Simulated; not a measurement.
# FH₄OSi₂ radical: an energy map over two coordinates, part 2 of 2

A grid of calculations on FH4OSi2, SMILES F[SiH2]O[SiH2], spin multiplicity 2, to see where the energy is lowest and how it rises around there.

UKS PBE0-D4/def2-SVP. Earlier steps stand in the parts before.

### 4 The run at (150.4°, −0.089 Å)

File input.yaml:

```yaml
crystal:
  periodic: [false, false, false]
  atoms:
    - { symbol: F, position_ang: [-0.1899, 1.724864, 1.418121] }
    - { symbol: Si, position_ang: [0.369655, 1.217633, -0.014787] }
    - { symbol: O, position_ang: [-0.320141, -0.12379, -0.382005] }
    - { symbol: Si, position_ang: [-0.810713, -1.568662, 0.018555] }
    - { symbol: H, position_ang: [0.012178, 2.231641, -1.035051] }
    - { symbol: H, position_ang: [1.835632, 1.022061, 0.128119] }
    - { symbol: H, position_ang: [-1.232667, -2.267563, -1.234868] }
    - { symbol: H, position_ang: [0.304352, -2.317413, 0.688087] }
magnetization:
  spin_polarized: true
  initial_magnetization: 1
basis:
  gaussian: { orbitals: def2-SVP }
hamiltonian:
  xc: pbe0
  dispersion: d4
output:
  forces: true
```

Command:

```sh
> dft run input.yaml --threads 1 --pin off --max-ram 2560MiB --backend cpu --events-out ev --progress --plain --runs-dir out
```

Output, shortened:

```text
Warning: RAYON_NUM_THREADS=1 ignored (pool sized by the plan → 1); use --threads N
[...]
Functional definition: PBE0
[...]
792 factors; integrals over basis functions are off by at most 1.1e-3 eV
[...]
mean field -20565.77271514 eV, -755.7782072998 hartree, gradient 3.0e-5 eV, S^2 0.751355; 0 other end points of the search recorded, 0 dependent functions left out
[...]
reference -20565.77274263 eV, -755.7782083101 hartree; 25, 24 occupied and 59, 60 virtual orbitals, 792 factors
Total energy: -20565.91421581 eV, -755.7834073538 hartree
Atom 0 at    -0.189900     1.724864     1.418121 Å, force     0.000544     0.033163     0.048141 eV/Å
Atom 1 at     0.369655     1.217633    -0.014787 Å, force     1.701262     3.407215     0.728509 eV/Å
Atom 2 at    -0.320141    -0.123790    -0.382005 Å, force    -0.610961    -0.185321    -1.566114 eV/Å
Atom 3 at    -0.810713    -1.568662     0.018555 Å, force    -1.133514    -3.271068     0.726223 eV/Å
Atom 4 at     0.012178     2.231641    -1.035051 Å, force     0.042169     0.078387     0.016093 eV/Å
Atom 5 at     1.835632     1.022061     0.128119 Å, force     0.028847     0.037872     0.013908 eV/Å
Atom 6 at    -1.232667    -2.267563    -1.234868 Å, force    -0.027112    -0.071392     0.018195 eV/Å
Atom 7 at     0.304352    -2.317413     0.688087 Å, force    -0.001236    -0.028856     0.015045 eV/Å
Dipole moment:     0.080547    -0.122312    -0.186958 e Å
```

Wall time 4.2 s (1 thread of Arm Neoverse V2, shared host); peak memory 0.2 GiB.

Energy on the map's scale: 30 kJ/mol.

### 5 Grid point (150.4°, 0.003 Å)

File input.yaml:

```yaml
crystal:
  periodic: [false, false, false]
  atoms:
    - { symbol: F, position_ang: [-0.149022, 1.804359, 1.439883] }
    - { symbol: Si, position_ang: [0.410533, 1.297127, 0.006975] }
    - { symbol: O, position_ang: [-0.320141, -0.12379, -0.382005] }
    - { symbol: Si, position_ang: [-0.839322, -1.652923, 0.041915] }
    - { symbol: H, position_ang: [0.053057, 2.311136, -1.013289] }
    - { symbol: H, position_ang: [1.87651, 1.101556, 0.149881] }
    - { symbol: H, position_ang: [-1.261276, -2.351824, -1.211508] }
    - { symbol: H, position_ang: [0.275743, -2.401673, 0.711446] }
magnetization:
  spin_polarized: true
  initial_magnetization: 1
basis:
  gaussian: { orbitals: def2-SVP }
hamiltonian:
  xc: pbe0
  dispersion: d4
output:
  forces: true
```

Command:

```sh
> dft run input.yaml --threads 1 --pin off --max-ram 2560MiB --backend cpu --events-out ev --progress --plain --runs-dir out
```

Output, shortened:

```text
Warning: RAYON_NUM_THREADS=1 ignored (pool sized by the plan → 1); use --threads N
[...]
[... 1 set-up line as earlier in the session ...]
[...]
792 factors; integrals over basis functions are off by at most 1.1e-3 eV
[...]
mean field -20566.08825199 eV, -755.7898030653 hartree, gradient 3.6e-5 eV, S^2 0.751401; 0 other end points of the search recorded, 0 dependent functions left out
[...]
reference -20566.08827962 eV, -755.7898040807 hartree; 25, 24 occupied and 59, 60 virtual orbitals, 792 factors
Total energy: -20566.22733000 eV, -755.7949140879 hartree
Atom 0 at    -0.149022     1.804359     1.439883 Å, force     0.001101    -0.000148    -0.006487 eV/Å
Atom 1 at     0.410533     1.297127     0.006975 Å, force    -0.061425    -0.123149    -0.012053 eV/Å
Atom 2 at    -0.320141    -0.123790    -0.382005 Å, force     0.020109     0.000533     0.041922 eV/Å
Atom 3 at    -0.839322    -1.652923     0.041915 Å, force     0.045745     0.122956    -0.018686 eV/Å
Atom 4 at     0.053057     2.311136    -1.013289 Å, force    -0.001686     0.000982     0.000117 eV/Å
Atom 5 at     1.876510     1.101556     0.149881 Å, force    -0.001683    -0.001967    -0.001652 eV/Å
Atom 6 at    -1.261276    -2.351824    -1.211508 Å, force    -0.000817    -0.000607    -0.001669 eV/Å
Atom 7 at     0.275743    -2.401673     0.711446 Å, force    -0.001343     0.001399    -0.001492 eV/Å
Dipole moment:     0.092969    -0.133413    -0.159724 e Å
```

It took 4.2 s on 1 thread of Arm Neoverse V2, shared host; peak memory 0.2 GiB.

That is 0.07 kJ/mol from the zero.

### 6 The run at (130.6°, 0.003 Å)

File input.yaml:

```yaml
crystal:
  periodic: [false, false, false]
  atoms:
    - { symbol: F, position_ang: [-0.191253, 1.497001, 1.721026] }
    - { symbol: Si, position_ang: [0.442798, 1.18177, 0.264241] }
    - { symbol: O, position_ang: [-0.320141, -0.12379, -0.382005] }
    - { symbol: Si, position_ang: [-0.730503, -1.590798, 0.301365] }
    - { symbol: H, position_ang: [0.200205, 2.355049, -0.608401] }
    - { symbol: H, position_ang: [1.885719, 0.889412, 0.464904] }
    - { symbol: H, position_ang: [-1.190671, -2.491195, -0.800954] }
    - { symbol: H, position_ang: [0.461613, -2.179186, 0.997732] }
magnetization:
  spin_polarized: true
  initial_magnetization: 1
basis:
  gaussian: { orbitals: def2-SVP }
hamiltonian:
  xc: pbe0
  dispersion: d4
output:
  forces: true
```

Command:

```sh
> dft run input.yaml --threads 1 --pin off --max-ram 2560MiB --backend cpu --events-out ev --progress --plain --runs-dir out
```

Output, shortened:

```text
Warning: RAYON_NUM_THREADS=1 ignored (pool sized by the plan → 1); use --threads N
[...]
[... 1 set-up line as earlier in the session ...]
[...]
792 factors; integrals over basis functions are off by at most 1.1e-3 eV
[...]
mean field -20566.04957351 eV, -755.7883816573 hartree, gradient 4.2e-5 eV, S^2 0.751424; 0 other end points of the search recorded, 0 dependent functions left out
[...]
reference -20566.04960013 eV, -755.7883826355 hartree; 25, 24 occupied and 59, 60 virtual orbitals, 792 factors
Total energy: -20566.19163875 eV, -755.7936024588 hartree
Atom 0 at    -0.191253     1.497001     1.721026 Å, force    -0.016724    -0.032739     0.040216 eV/Å
Atom 1 at     0.442798     1.181770     0.264241 Å, force     0.169843     0.366251    -0.117422 eV/Å
Atom 2 at    -0.320141    -0.123790    -0.382005 Å, force     0.003073     0.029994     0.081064 eV/Å
Atom 3 at    -0.730503    -1.590798     0.301365 Å, force    -0.192422    -0.369661    -0.026126 eV/Å
Atom 4 at     0.200205     2.355049    -0.608401 Å, force     0.002413    -0.019085    -0.007535 eV/Å
Atom 5 at     1.885719     0.889412     0.464904 Å, force    -0.001275    -0.003293     0.018925 eV/Å
Atom 6 at    -1.190671    -2.491195    -0.800954 Å, force     0.012365     0.015971     0.003028 eV/Å
Atom 7 at     0.461613    -2.179186     0.997732 Å, force     0.022727     0.012562     0.007850 eV/Å
Dipole moment:     0.121036    -0.089811    -0.120710 e Å
```

Wall time 4.1 s (1 thread of Arm Neoverse V2, shared host); peak memory 0.2 GiB.

That is 3.5 kJ/mol from the zero.

### 7 All points together

121 points were computed. Energies in kJ/mol, from the relaxed molecule at the same level:

| change of the bonds O3–Si2, O3–Si4, all alike (Å) ↓, angle Si2–O3–Si4 (carried through 180) (°) → | 130.6 | 140.5 | 150.4 | 160.2 | 170.1 | 180.0 | 189.9 | 199.8 | 209.6 | 219.5 | 229.4 |
| --- | --- | --- | --- | --- | --- | --- | --- | --- | --- | --- | --- |
| 0.281 | 151 | 159 | 168 | 176 | 182 | 185 | 184 | 180 | 173 | 165 | 158 |
| 0.235 | 113 | 119 | 127 | 133 | 139 | 141 | 141 | 137 | 131 | 125 | 118 |
| 0.189 | 77 | 82 | 88 | 94 | 98 | 101 | 100 | 97 | 93 | 87 | 83 |
| 0.142 | 46 | 49 | 54 | 58 | 62 | 64 | 64 | 62 | 58 | 54 | 52 |
| 0.096 | 23 | 24 | 27 | 30 | 33 | 35 | 35 | 33 | 31 | 29 | 28 |
| 0.050 | 7 | 7 | 8 | 10 | 12 | 13 | 14 | 13 | 12 | 11 | 13 |
| 0.003 | 4 | 1 | 0 | 1 | 2 | 3 | 3 | 4 | 4 | 5 | 9 |
| −0.043 | 14 | 9 | 6 | 6 | 6 | 6 | 7 | 8 | 10 | 13 | 19 |
| −0.089 | 42 | 34 | 30 | 28 | 27 | 28 | 29 | 31 | 33 | 38 | 47 |
| −0.136 | 94 | 84 | 78 | 74 | 72 | 72 | 73 | 76 | 81 | 87 | 99 |
| −0.182 | 174 | 161 | 152 | 147 | 144 | 144 | 145 | 149 | 155 | 164 | 179 |

The dipole moment (D) at each point:

| change of the bonds O3–Si2, O3–Si4, all alike (Å) ↓, angle Si2–O3–Si4 (carried through 180) (°) → | 130.6 | 140.5 | 150.4 | 160.2 | 170.1 | 180.0 | 189.9 | 199.8 | 209.6 | 219.5 | 229.4 |
| --- | --- | --- | --- | --- | --- | --- | --- | --- | --- | --- | --- |
| 0.281 | 0.99 | 0.99 | 1.05 | 1.17 | 1.34 | 1.54 | 1.75 | 1.95 | 2.13 | 2.30 | 2.43 |
| 0.235 | 0.96 | 0.97 | 1.05 | 1.17 | 1.34 | 1.53 | 1.72 | 1.90 | 2.07 | 2.22 | 2.34 |
| 0.189 | 0.93 | 0.97 | 1.05 | 1.18 | 1.33 | 1.51 | 1.68 | 1.85 | 2.00 | 2.13 | 2.24 |
| 0.142 | 0.91 | 0.96 | 1.06 | 1.18 | 1.33 | 1.49 | 1.64 | 1.79 | 1.92 | 2.04 | 2.14 |
| 0.096 | 0.90 | 0.97 | 1.07 | 1.19 | 1.32 | 1.46 | 1.60 | 1.73 | 1.84 | 1.94 | 2.03 |
| 0.050 | 0.91 | 0.98 | 1.08 | 1.19 | 1.31 | 1.44 | 1.56 | 1.67 | 1.76 | 1.85 | 1.92 |
| 0.003 | 0.93 | 1.00 | 1.09 | 1.20 | 1.30 | 1.41 | 1.51 | 1.60 | 1.68 | 1.74 | 1.80 |
| −0.043 | 0.96 | 1.03 | 1.12 | 1.20 | 1.29 | 1.38 | 1.46 | 1.53 | 1.59 | 1.64 | 1.69 |
| −0.089 | 1.01 | 1.07 | 1.14 | 1.21 | 1.28 | 1.35 | 1.41 | 1.46 | 1.51 | 1.54 | 1.57 |
| −0.136 | 1.08 | 1.12 | 1.17 | 1.22 | 1.27 | 1.32 | 1.36 | 1.39 | 1.42 | 1.44 | 1.46 |
| −0.182 | 1.15 | 1.18 | 1.20 | 1.23 | 1.26 | 1.28 | 1.30 | 1.32 | 1.33 | 1.35 | 1.36 |

The largest force on an atom (eV/Å) at each point:

```csv
"change of the bonds O3–Si2, O3–Si4, all alike (Å) ↓, angle Si2–O3–Si4 (carried through 180) (°) →",130.6,140.5,150.4,160.2,170.1,180.0,189.9,199.8,209.6,219.5,229.4
0.281,4.4,4.6,4.7,4.8,4.9,4.9,4.8,4.7,4.6,4.5,4.3
0.235,4.1,4.3,4.4,4.5,4.6,4.6,4.6,4.5,4.4,4.2,4.0
0.189,3.6,3.8,4.0,4.1,4.2,4.2,4.2,4.1,4.0,3.8,3.6
0.142,3.0,3.2,3.4,3.5,3.6,3.6,3.6,3.5,3.4,3.2,3.0
0.096,2.2,2.4,2.6,2.7,2.8,2.8,2.8,2.7,2.6,2.4,2.2
0.050,1.1,1.3,1.5,1.7,1.8,1.8,1.8,1.7,1.5,1.3,1.1
0.003,0.4,0.1,0.1,0.3,0.4,0.5,0.5,0.4,0.2,0.2,0.4
−0.043,2.2,1.9,1.6,1.5,1.4,1.3,1.4,1.5,1.6,1.9,2.1
−0.089,4.4,4.1,3.9,3.7,3.6,3.5,3.6,3.7,3.9,4.1,4.4
−0.136,7.4,7.1,6.8,6.6,6.5,6.4,6.5,6.6,6.8,7.0,7.4
−0.182,11.1,10.7,10.4,10.2,10.1,10.0,10.1,10.2,10.4,10.6,11.0
```

### 8 Results

What follows sums up all 2 parts.

| quantity | value |
| --- | --- |
| lowest point | (150.4°, 0.003 Å), 0.07 kJ/mol |
| highest computed point | (180.0°, 0.281 Å), 185 kJ/mol above the lowest |
| dipole moment (D) | 0.90 at (130.6°, 0.096 Å) to 2.43 at (229.4°, 0.281 Å); 1.09 at the lowest point |
| largest force on an atom (eV/Å) | 0.1 at (140.5°, 0.003 Å) to 11.1 at (130.6°, −0.182 Å); 0.1 at the lowest point |
| time for the whole task | 10 min on 1 thread, shared host |

The lowest computed point is at (150.4°, 0.003 Å), 0.07 kJ/mol from the relaxed molecule at the same level. The grid is coarse, so the lowest point of the scanned range may lie between grid points; coordinates that were held can hide deeper minima. No other kind of well shows on this grid. The highest computed point, (180.0°, 0.281 Å), lies 185 kJ/mol above the lowest. Round the minimum the valley is somewhat tilted: raising the first coordinate shifts the best value of the second coordinate downwards (coupling k₁₂/√(k₁₁k₂₂) about 0.4).
